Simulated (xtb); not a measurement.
# [C2BeO6]2− ([Be(CO3)2]2-): a chain of runs, part 2 of 2

xtb 6.7.1 later snapshot. The steps go on from the part before.

## 4. Vibrational wavenumbers at GFN1-xTB (O2, O4, O5, O6, O8, O9 given mass 17.99916 u) (run 3)

The input, xcontrol:

```
$hess
   isotope: 2,17.99916
   isotope: 4,17.99916
   isotope: 5,17.99916
   isotope: 6,17.99916
   isotope: 8,17.99916
   isotope: 9,17.99916
$end
```

The input, input.xyz:

```xyz
9

Be     0.00024400    -0.00055800    -0.00033100
O      0.44166300    -0.01234600     1.63954000
C      1.67313600     0.00134000     1.18501700
O      2.68894500     0.00294800     1.90440300
O      1.69324600     0.01285300    -0.12762200
O     -1.07496800     1.08200200    -0.74625500
C     -1.67327100    -0.00103100    -1.18482100
O     -2.68944200    -0.00172300    -1.90369200
O     -1.05954300    -1.08348500    -0.76622000
```

The run is started by

```sh
xtb input.xyz --hess -c -2 --uhf 0 --gfn1 -I xcontrol > input.out 2> xtb.err
```

What it wrote (excerpt; [...] marks lines left out):

```text
* xtb version 6.7.1
[...]
          :  # basis functions                  36          :
[...]
          :  # electrons                        48          :
[...]
          :  Hamiltonian                  GFN1-xTB          :
[...]
          :  net charge                         -2          :
          :  unpaired electrons                  0          :
[...]
   *** convergence criteria satisfied after 9 iterations ***
[...]
         ::                     SUMMARY                     ::
         :::::::::::::::::::::::::::::::::::::::::::::::::::::
         :: total energy             -33.748752824289 Eh    ::
         :: gradient norm              0.000098315857 Eh/a0 ::
         :: HOMO-LUMO gap              7.043328843139 eV    ::
         ::.................................................::
         :: SCC energy               -33.892813724994 Eh    ::
         :: -> electrostatic           0.764398886790 Eh    ::
         :: repulsion energy           0.146917133493 Eh    ::
         :: dispersion energy         -0.002856232788 Eh    ::
         :: halogen bond corr.         0.000000000000 Eh    ::
         :: add. restraining           0.000000000000 Eh    ::
         :: total charge              -2.000000000000 e     ::
         :::::::::::::::::::::::::::::::::::::::::::::::::::::
[...]
        24        2.0000           -0.0953807              -2.5954 (HOMO)
        25                          0.1634568               4.4479 (LUMO)
[...]
 projected vibrational frequencies (cm⁻¹)
eigval :       -0.00    -0.00    -0.00     0.00     0.00     0.00
eigval :       69.84    69.89   141.83   223.01   223.02   240.32
eigval :      493.01   493.03   618.45   618.45   698.01   738.44
eigval :      795.99   804.52   804.54  1034.43  1035.03  1271.11
eigval :     1271.12  1594.20  1625.17
 reduced masses (amu)
    1:     16.15    2:     16.57    3:     16.54    4:     16.61    5:     16.22    6:     16.12
    7:     17.00    8:     17.00    9:     18.00   10:     17.00   11:     17.00   12:     16.39
[...]
          | TOTAL ENERGY              -33.748752824289 Eh   |
          | TOTAL ENTHALPY            -33.706017966121 Eh   |
          | TOTAL FREE ENERGY         -33.747292850526 Eh   |
          | GRADIENT NORM               0.000098315490 Eh/α |
[...]
```

Standard error:

```text
normal termination of xtb
```

It also wrote vibspectrum:

```text
$vibrational spectrum
#  mode     symmetry     wave number   IR intensity    selection rules
#                         cm**(-1)      (km*mol⁻¹)        IR
     1                      -0.00         0.00000          -
     2                      -0.00         0.00000          -
     3                      -0.00         0.00000          -
     4                       0.00         0.00000          -
     5                       0.00         0.00000          -
     6                       0.00         0.00000          -
     7        a             69.84         4.91698         YES
     8        a             69.89         4.91672         YES
     9        a            141.83         0.00000         NO
    10        a            223.01         4.81912         YES
    11        a            223.02         4.82110         YES
    12        a            240.32         0.00025         NO
    13        a            493.01        36.02437         YES
    14        a            493.03        36.01906         YES
    15        a            618.45        24.06488         YES
    16        a            618.45        24.07555         YES
    17        a            698.01        14.76740         YES
    18        a            738.44         0.00001         NO
    19        a            795.99       715.56458         YES
    20        a            804.52       208.33119         YES
    21        a            804.54       208.33121         YES
    22        a           1034.43         0.00371         NO
    23        a           1035.03        29.48780         YES
    24        a           1271.11       869.84083         YES
    25        a           1271.12       869.83702         YES
    26        a           1594.20      1865.49472         YES
    27        a           1625.17         0.00005         NO
$end
```

Run time: 0.49 s. Hardware: 1 thread of Arm Neoverse N1, shared host.

## 5. The harmonic vibrations at GFN1-xTB (O9 given mass 16.99913 u) (run 4)

The input, input.inp:

```
$hess
   modify mass: 9,16.99913
$end
```

The input, struc.xyz:

```xyz
9
start
Be     0.00024    -0.00056    -0.00033
O      0.44166    -0.01235     1.63954
C      1.67314     0.00134     1.18502
O      2.68894     0.00295     1.90440
O      1.69325     0.01285    -0.12762
O     -1.07497     1.08200    -0.74626
C     -1.67327    -0.00103    -1.18482
O     -2.68944    -0.00172    -1.90369
O     -1.05954    -1.08348    -0.76622
```

The run is started by

```sh
xtb struc.xyz -I input.inp -c -2 --gfn 1 --hess > out.txt
```

What it wrote (excerpt; [...] marks lines left out):

```text
* xtb version 6.7.1
[...]
          :  # basis functions                  36          :
[...]
          :  # electrons                        48          :
[...]
          :  Hamiltonian                  GFN1-xTB          :
[...]
          :  net charge                         -2          :
          :  unpaired electrons                  0          :
[...]
   *** convergence criteria satisfied after 9 iterations ***
[...]
         ::                     SUMMARY                     ::
         :::::::::::::::::::::::::::::::::::::::::::::::::::::
         :: total energy             -33.748752823625 Eh    ::
         :: gradient norm              0.000101825966 Eh/a0 ::
         :: HOMO-LUMO gap              7.043345496069 eV    ::
         ::.................................................::
         :: SCC energy               -33.892816806461 Eh    ::
         :: -> electrostatic           0.764399062111 Eh    ::
         :: repulsion energy           0.146920216151 Eh    ::
         :: dispersion energy         -0.002856233314 Eh    ::
         :: halogen bond corr.         0.000000000000 Eh    ::
         :: add. restraining           0.000000000000 Eh    ::
         :: total charge              -2.000000000000 e     ::
         :::::::::::::::::::::::::::::::::::::::::::::::::::::
[...]
        24        2.0000           -0.0953794              -2.5954 (HOMO)
        25                          0.1634587               4.4479 (LUMO)
[...]
 projected vibrational frequencies (cm⁻¹)
eigval :       -0.00    -0.00    -0.00    -0.00     0.00     0.00
eigval :       73.50    73.70   149.30   233.49   234.50   250.93
eigval :      496.14   496.64   647.33   653.37   723.02   776.05
Molecule has the following symmetry elements: 3*(C2) (S4) 2*(sigma)
It seems to be the D2d point group
eigval :      809.96   812.72   814.45  1084.18  1096.54  1287.46
eigval :     1292.68  1620.27  1651.81
 reduced masses (amu)
[...]
          | TOTAL ENERGY              -33.748752823625 Eh   |
          | TOTAL ENTHALPY            -33.705231921680 Eh   |
          | TOTAL FREE ENERGY         -33.745914192344 Eh   |
          | GRADIENT NORM               0.000101825124 Eh/α |
[...]
```

Standard error:

```text
normal termination of xtb
```

It also wrote vibspectrum:

```text
$vibrational spectrum
#  mode     symmetry     wave number   IR intensity    selection rules
#                         cm**(-1)      (km*mol⁻¹)        IR
     1                      -0.00         0.00000          -
     2                      -0.00         0.00000          -
     3                      -0.00         0.00000          -
     4                      -0.00         0.00000          -
     5                       0.00         0.00000          -
     6                       0.00         0.00000          -
     7        a             73.50         5.78022         YES
     8        a             73.70         5.67456         YES
     9        a            149.30         0.00000         NO
    10        a            233.49         5.51221         YES
    11        a            234.50         5.49153         YES
    12        a            250.93         0.01593         YES
    13        a            496.14        35.87499         YES
    14        a            496.64        35.65586         YES
    15        a            647.33        27.62088         YES
    16        a            653.37        28.55031         YES
    17        a            723.02        58.16386         YES
    18        a            776.05         7.28554         YES
    19        a            809.96       688.27828         YES
    20        a            812.72       217.94070         YES
    21        a            814.45       219.97679         YES
    22        a           1084.18        18.43370         YES
    23        a           1096.54        17.84433         YES
    24        a           1287.46       896.52832         YES
    25        a           1292.68       904.70080         YES
    26        a           1620.27      1937.94667         YES
    27        a           1651.81         0.38852         YES
$end
```

It took 0.49 s on 1 thread of Arm Neoverse N1, shared host.

## 6. Vibrational wavenumbers at GFN1-xTB (O5, O9 given mass 17.99916 u) (run 5)

The input, .CHRG:

```
-2
```

The input, .UHF:

```
0
```

The input, xtb.inp:

```
$hess
   isotope: 5,17.99916
   isotope: 9,17.99916
$end
```

struc.xyz, as its differences from that of step 5:

```diff
@@ -1,3 +1,3 @@
 9
-start
+[Be(CO3)2]2-
 Be     0.00024    -0.00056    -0.00033
```

The run is started by

```sh
xtb struc.xyz -I xtb.inp --hess --gfn 1 | tee out.txt
```

What it wrote (excerpt; [...] marks lines left out):

```text
* xtb version 6.7.1
[...]
          :  # basis functions                  36          :
[...]
          :  # electrons                        48          :
[...]
          :  Hamiltonian                  GFN1-xTB          :
[...]
          :  net charge                         -2          :
          :  unpaired electrons                  0          :
[...]
   *** convergence criteria satisfied after 9 iterations ***
[...]
         ::                     SUMMARY                     ::
         :::::::::::::::::::::::::::::::::::::::::::::::::::::
         :: total energy             -33.748752823625 Eh    ::
         :: gradient norm              0.000101825966 Eh/a0 ::
         :: HOMO-LUMO gap              7.043345496069 eV    ::
         ::.................................................::
         :: SCC energy               -33.892816806461 Eh    ::
         :: -> electrostatic           0.764399062111 Eh    ::
         :: repulsion energy           0.146920216151 Eh    ::
         :: dispersion energy         -0.002856233314 Eh    ::
         :: halogen bond corr.         0.000000000000 Eh    ::
         :: add. restraining           0.000000000000 Eh    ::
         :: total charge              -2.000000000000 e     ::
         :::::::::::::::::::::::::::::::::::::::::::::::::::::
[...]
        24        2.0000           -0.0953794              -2.5954 (HOMO)
        25                          0.1634587               4.4479 (LUMO)
[...]
 projected vibrational frequencies (cm⁻¹)
eigval :       -0.00    -0.00    -0.00     0.00     0.00     0.00
eigval :       72.99    73.05   146.07   229.94   230.12   248.44
Molecule has the following symmetry elements: 3*(C2) (S4) 2*(sigma)
It seems to be the D2d point group
eigval :      495.28   495.28   641.55   641.58   717.62   764.23
eigval :      803.63   811.19   811.21  1072.46  1072.91  1283.21
eigval :     1283.25  1619.30  1650.70
 reduced masses (amu)
[...]
          | TOTAL ENERGY              -33.748752823625 Eh   |
          | TOTAL ENTHALPY            -33.705445355323 Eh   |
          | TOTAL FREE ENERGY         -33.746290361119 Eh   |
          | GRADIENT NORM               0.000101825124 Eh/α |
[...]
```

Standard error:

```text
normal termination of xtb
```

It also wrote vibspectrum:

```text
$vibrational spectrum
#  mode     symmetry     wave number   IR intensity    selection rules
#                         cm**(-1)      (km*mol⁻¹)        IR
     1                      -0.00         0.00000          -
     2                      -0.00         0.00000          -
     3                      -0.00         0.00000          -
     4                       0.00         0.00000          -
     5                       0.00         0.00000          -
     6                       0.00         0.00000          -
     7        a             72.99         5.99286         YES
     8        a             73.05         5.98168         YES
     9        a            146.07         0.00001         NO
    10        a            229.94         5.20157         YES
    11        a            230.12         5.32026         YES
    12        a            248.44         0.11900         YES
    13        a            495.28        36.06558         YES
    14        a            495.28        36.06308         YES
    15        a            641.55        26.87555         YES
    16        a            641.58        26.66432         YES
    17        a            717.62        39.08527         YES
    18        a            764.23         0.04291         YES
    19        a            803.63       704.26915         YES
    20        a            811.19       216.00691         YES
    21        a            811.21       216.00920         YES
    22        a           1072.46         3.63532         YES
    23        a           1072.91        41.01194         YES
    24        a           1283.21       886.15635         YES
    25        a           1283.25       886.12784         YES
    26        a           1619.30      1927.26970         YES
    27        a           1650.70         0.10515         YES
$end
```

Wall time 0.48 s (1 thread of Arm Neoverse N1, shared host).

## 7. Summary of results

What follows sums up all 2 parts.

| quantity | value |
| --- | --- |
| run 1, GFN1-xTB: total energy at the end | -33.74875 Eh |
| run 1, GFN1-xTB: HOMO energy | -2.60 eV |
| run 1, GFN1-xTB: LUMO energy | 4.45 eV |
| run 1, GFN1-xTB: HOMO–LUMO gap | 7.04 eV |
| run 1, GFN1-xTB: dispersion energy | -7.50 kJ/mol |
| run 2, GFN1-xTB: lowest harmonic wavenumber | 74 cm⁻¹ |
| run 2, GFN1-xTB: highest harmonic wavenumber | 1652 cm⁻¹ |
| run 2, GFN1-xTB: zero-point energy | 91.6 kJ/mol |
| run 3, GFN1-xTB: lowest harmonic wavenumber | 70 cm⁻¹ |
| run 3, GFN1-xTB: highest harmonic wavenumber | 1625 cm⁻¹ |
| run 3, GFN1-xTB: zero-point energy | 88.9 kJ/mol |
| run 4, GFN1-xTB: zero-point energy | 91.4 kJ/mol |
| run 5, GFN1-xTB: lowest harmonic wavenumber | 73 cm⁻¹ |
| run 5, GFN1-xTB: highest harmonic wavenumber | 1651 cm⁻¹ |
| run 5, GFN1-xTB: zero-point energy | 90.7 kJ/mol |

The optimisation (run 1, GFN1-xTB) took 9 steps and changed the energy by -0.142 eV. All 21 modes (run 2, GFN1-xTB) are real, so the shape is a minimum at this level. Mulliken charges (run 2, GFN1-xTB) run from -0.75 on O8 to +0.81 on Be1. All 21 modes (run 3, GFN1-xTB) are real, so the shape is a minimum at this level. All 21 modes (run 4, GFN1-xTB) are real, so the shape is a minimum at this level. All 21 modes (run 5, GFN1-xTB) are real, so the shape is a minimum at this level.
